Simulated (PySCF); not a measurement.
# RbCl⁺ under other conditions

How does RbCl⁺ answer to another spin, charge, distance or environment?

Method: each script names its method and basis; program: PySCF 2.14.0.

## (1) The system as given

RbCl⁺: 2 atoms, charge 1, spin multiplicity 2.

Bond lengths: Rb1–Cl2 2.911 Å.

## (2) The run that the others are compared with

The input, input.py:

```python
from pyscf import gto, scf, mp

mol = gto.M(
    atom='Rb 0 0 0; Cl 0 0 2.911',
    basis='jorge-dzp-dkh',
    charge=1,
    spin=1,
    symmetry=True,
    verbose=4,
)
mf = scf.UHF(mol)
mf = mf.sfx2c1e()
mf.kernel()
mp.MP2(mf, frozen=14).kernel()
mf.dip_moment()
print('orbital energies (hartree):', [e[max(0, n-3):n+3].round(4) for e, n in zip(mf.mo_energy, mol.nelec)])
```

Command:

```bash
$ OMP_NUM_THREADS=1 python input.py
```

Its log is not repeated here.

It gives: E(SCF) = -3439.597360 Eh, 9 cycles, E(MP2) − E(SCF) = -0.19687 Eh, ⟨S²⟩ = 0.756.

The bond length is a typed value, not an optimised one. The dipole of an ion depends on the origin.

## (3) Bond 2.707 Å

Edit 1 changes bond length: 2.911 Å → 2.707 Å.

input.py: that of step 2 with these lines changed.

```diff
@@ -3,3 +3,3 @@
 mol = gto.M(
-    atom='Rb 0 0 0; Cl 0 0 2.911',
+    atom='Rb 0 0 0; Cl 0 0 2.707',
     basis='jorge-dzp-dkh',
```

Command:

```bash
$ OMP_NUM_THREADS=1 python input.py
```

The log of the run, shortened:

```text
[lines on the frontier levels of each cycle are left out]
PySCF version 2.14.0

[INPUT] verbose = 4
[INPUT] num. atoms = 2
[INPUT] num. electrons = 53
[INPUT] charge = 1
[INPUT] spin (= nelec alpha-beta = 2S) = 1
[INPUT] symmetry True subgroup None
[INPUT] Mole.unit = angstrom
[INPUT] Symbol           X                Y                Z      unit          X                Y                Z       unit  Magmom
[INPUT]  1 Rb     0.000000000000   0.000000000000   0.000000000000 AA    0.000000000000   0.000000000000   0.000000000000 Bohr   0.0
[INPUT]  2 Cl     0.000000000000   0.000000000000   2.707000000000 AA    0.000000000000   0.000000000000   5.115488619198 Bohr   0.0

nuclear repulsion = 122.959906046797
point group symmetry = Coov
symmetry origin: [0.        0.        1.6104316]
symmetry axis x: [1. 0. 0.]
symmetry axis y: [0. 1. 0.]
symmetry axis z: [0. 0. 1.]
num. orbitals of irrep A1 = 28
num. orbitals of irrep E1x = 13
num. orbitals of irrep E1y = 13
num. orbitals of irrep E2x = 3
num. orbitals of irrep E2y = 3
number of shells = 28
number of NR pGTOs = 138
number of NR cGTOs = 60
basis = jorge-dzp-dkh
ecp = {}

******** <class 'pyscf.x2c.sfx2c1e.sfX2C1eSymAdaptedUHF'> ********
method = sfX2C1eSymAdaptedUHF
initial guess = minao
damping factor = 0
level_shift factor = 0
DIIS = <class 'pyscf.scf.diis.CDIIS'>
diis_start_cycle = 1
diis_space = 8
diis_damp = 0
SCF conv_tol = 1e-09
SCF conv_tol_grad = None
SCF max_cycles = 50
direct_scf = True
direct_scf_tol = 1e-13
number electrons alpha = 27  beta = 26

******** <class 'pyscf.x2c.sfx2c1e.SpinFreeX2CHelper'> ********
approx = 1e
xuncontract = 1
Freeze 0 electrons in irreps []
    53 free electrons in irreps A1 E1x E1y E2x E2y
Set gradient conv threshold to 3.16228e-05
init E= -3439.57715349014

cycle= 1 E= -3439.56574357889  delta_E= 0.0114  |g|= 0.136  |ddm|= 0.96
cycle= 2 E= -3439.5851425849  delta_E= -0.0194  |g|= 0.0436  |ddm|= 0.199
cycle= 3 E= -3439.58713074884  delta_E= -0.00199  |g|= 0.0112  |ddm|= 0.072
cycle= 4 E= -3439.58725499551  delta_E= -0.000124  |g|= 0.00286  |ddm|= 0.019
cycle= 5 E= -3439.58726498663  delta_E= -9.99e-06  |g|= 0.00113  |ddm|= 0.00484
cycle= 6 E= -3439.58726700962  delta_E= -2.02e-06  |g|= 0.000463  |ddm|= 0.00194
cycle= 7 E= -3439.58726740006  delta_E= -3.9e-07  |g|= 0.000138  |ddm|= 0.000901
cycle= 8 E= -3439.58726743493  delta_E= -3.49e-08  |g|= 2.79e-05  |ddm|= 0.000307
cycle= 9 E= -3439.58726743607  delta_E= -1.14e-09  |g|= 6.26e-06  |ddm|= 6.07e-05
cycle= 10 E= -3439.58726743613  delta_E= -5.91e-11  |g|= 1.65e-06  |ddm|= 1.42e-05
Extra cycle  E= -3439.58726743613  delta_E= 3.64e-12  |g|= 8.02e-07  |ddm|= 2.46e-06
converged SCF energy = -3439.58726743613  <S^2> = 0.7561934  2S+1 = 2.0061838

******** <class 'pyscf.mp.ump2.UMP2'> ********
nocc = (np.int64(13), np.int64(12)), nmo = (46, 46)
frozen orbitals 14
E(UMP2) = -3439.78541071883  E_corr = -0.198143282701861
E(SCS-UMP2) = -3439.77780951885  E_corr = -0.190542082721096
E_corr(same-spin) = -0.0544959882936206
E_corr(oppo-spin) = -0.143647294408241
Dipole moment(X, Y, Z, Debye): -0.00000, -0.00000,  0.51516
orbital energies (hartree): [array([-0.7581, -0.6862, -0.6862, -0.1286, -0.0858, -0.0858]), array([-1.012 , -0.661 , -0.661 , -0.2278, -0.1259, -0.0856])]
```

Run time: 1.3 s. Hardware: 1 thread of Arm Neoverse V2, shared host.

Outcome: E(SCF) = -3439.587267 Eh (+0.2746 eV from the base), 10 cycles, E(MP2) − E(SCF) = -0.19814 Eh, ⟨S²⟩ = 0.756.

## (4) Bond 2.824 Å

Edit 2 changes bond length: 2.911 Å → 2.824 Å.

input.py: that of step 2 with these lines changed.

```diff
@@ -3,3 +3,3 @@
 mol = gto.M(
-    atom='Rb 0 0 0; Cl 0 0 2.911',
+    atom='Rb 0 0 0; Cl 0 0 2.824',
     basis='jorge-dzp-dkh',
```

Command:

```bash
$ OMP_NUM_THREADS=1 python input.py
```

The log of the run, shortened:

```text
[lines on the frontier levels of each cycle are left out]
[... 11 set-up lines left out, the same as in an earlier log ...]
[INPUT]  2 Cl     0.000000000000   0.000000000000   2.824000000000 AA    0.000000000000   0.000000000000   5.336586575772 Bohr   0.0
[... 1 set-up line left out, the same as in an earlier log ...]
nuclear repulsion = 117.865603990326
[... 1 set-up line left out, the same as in an earlier log ...]
symmetry origin: [0.         0.         1.68003651]
[... 36 set-up lines left out, the same as in an earlier log ...]
init E= -3439.55158098932

cycle= 1 E= -3439.57547486726  delta_E= -0.0239  |g|= 0.13  |ddm|= 0.934
cycle= 2 E= -3439.59216067378  delta_E= -0.0167  |g|= 0.0406  |ddm|= 0.182
cycle= 3 E= -3439.59370743063  delta_E= -0.00155  |g|= 0.0107  |ddm|= 0.0615
cycle= 4 E= -3439.5938087765  delta_E= -0.000101  |g|= 0.00255  |ddm|= 0.0165
cycle= 5 E= -3439.59381654255  delta_E= -7.77e-06  |g|= 0.000963  |ddm|= 0.00431
cycle= 6 E= -3439.59381800602  delta_E= -1.46e-06  |g|= 0.000383  |ddm|= 0.00168
cycle= 7 E= -3439.59381827535  delta_E= -2.69e-07  |g|= 0.000117  |ddm|= 0.000741
cycle= 8 E= -3439.59381830111  delta_E= -2.58e-08  |g|= 2.32e-05  |ddm|= 0.000261
cycle= 9 E= -3439.59381830191  delta_E= -8e-10  |g|= 5.35e-06  |ddm|= 5.15e-05
Extra cycle  E= -3439.59381830194  delta_E= -3.64e-11  |g|= 2.71e-06  |ddm|= 8.26e-06
converged SCF energy = -3439.59381830194  <S^2> = 0.75607322  2S+1 = 2.006064

******** <class 'pyscf.mp.ump2.UMP2'> ********
nocc = (np.int64(13), np.int64(12)), nmo = (46, 46)
frozen orbitals 14
E(UMP2) = -3439.79115698109  E_corr = -0.19733867914357
E(SCS-UMP2) = -3439.78373682132  E_corr = -0.189918519373881
E_corr(same-spin) = -0.0541014179981564
E_corr(oppo-spin) = -0.143237261145413
Dipole moment(X, Y, Z, Debye): -0.00000, -0.00000,  0.49318
orbital energies (hartree): [array([-0.7563, -0.6801, -0.6801, -0.1291, -0.0861, -0.0861]), array([-1.0133, -0.655 , -0.655 , -0.2247, -0.1262, -0.0859])]
```

It took 1.3 s on 1 thread of Arm Neoverse V2, shared host.

Result: E(SCF) = -3439.593818 Eh (+0.0964 eV from the base), 9 cycles, E(MP2) − E(SCF) = -0.19734 Eh, ⟨S²⟩ = 0.756.

## (5) Comparison

| run | E(SCF) (hartree) | from base (eV) | cycles | gap, α spin (eV) | after the SCF |
| --- | --- | --- | --- | --- | --- |
| base | -3439.597360 | 0 | 9 | 14.86 | MP2 correlation -5.357 eV, core frozen |
| bond 2.707 Å | -3439.587267 | +0.2746 | 10 | 15.17 | MP2 correlation -5.392 eV, core frozen |
| bond 2.824 Å | -3439.593818 | +0.0964 | 9 | 14.99 | MP2 correlation -5.370 eV, core frozen |

In words: Of the runs whose energies can be compared, “bond 2.707 Å” moves the SCF energy most (+0.275 eV).
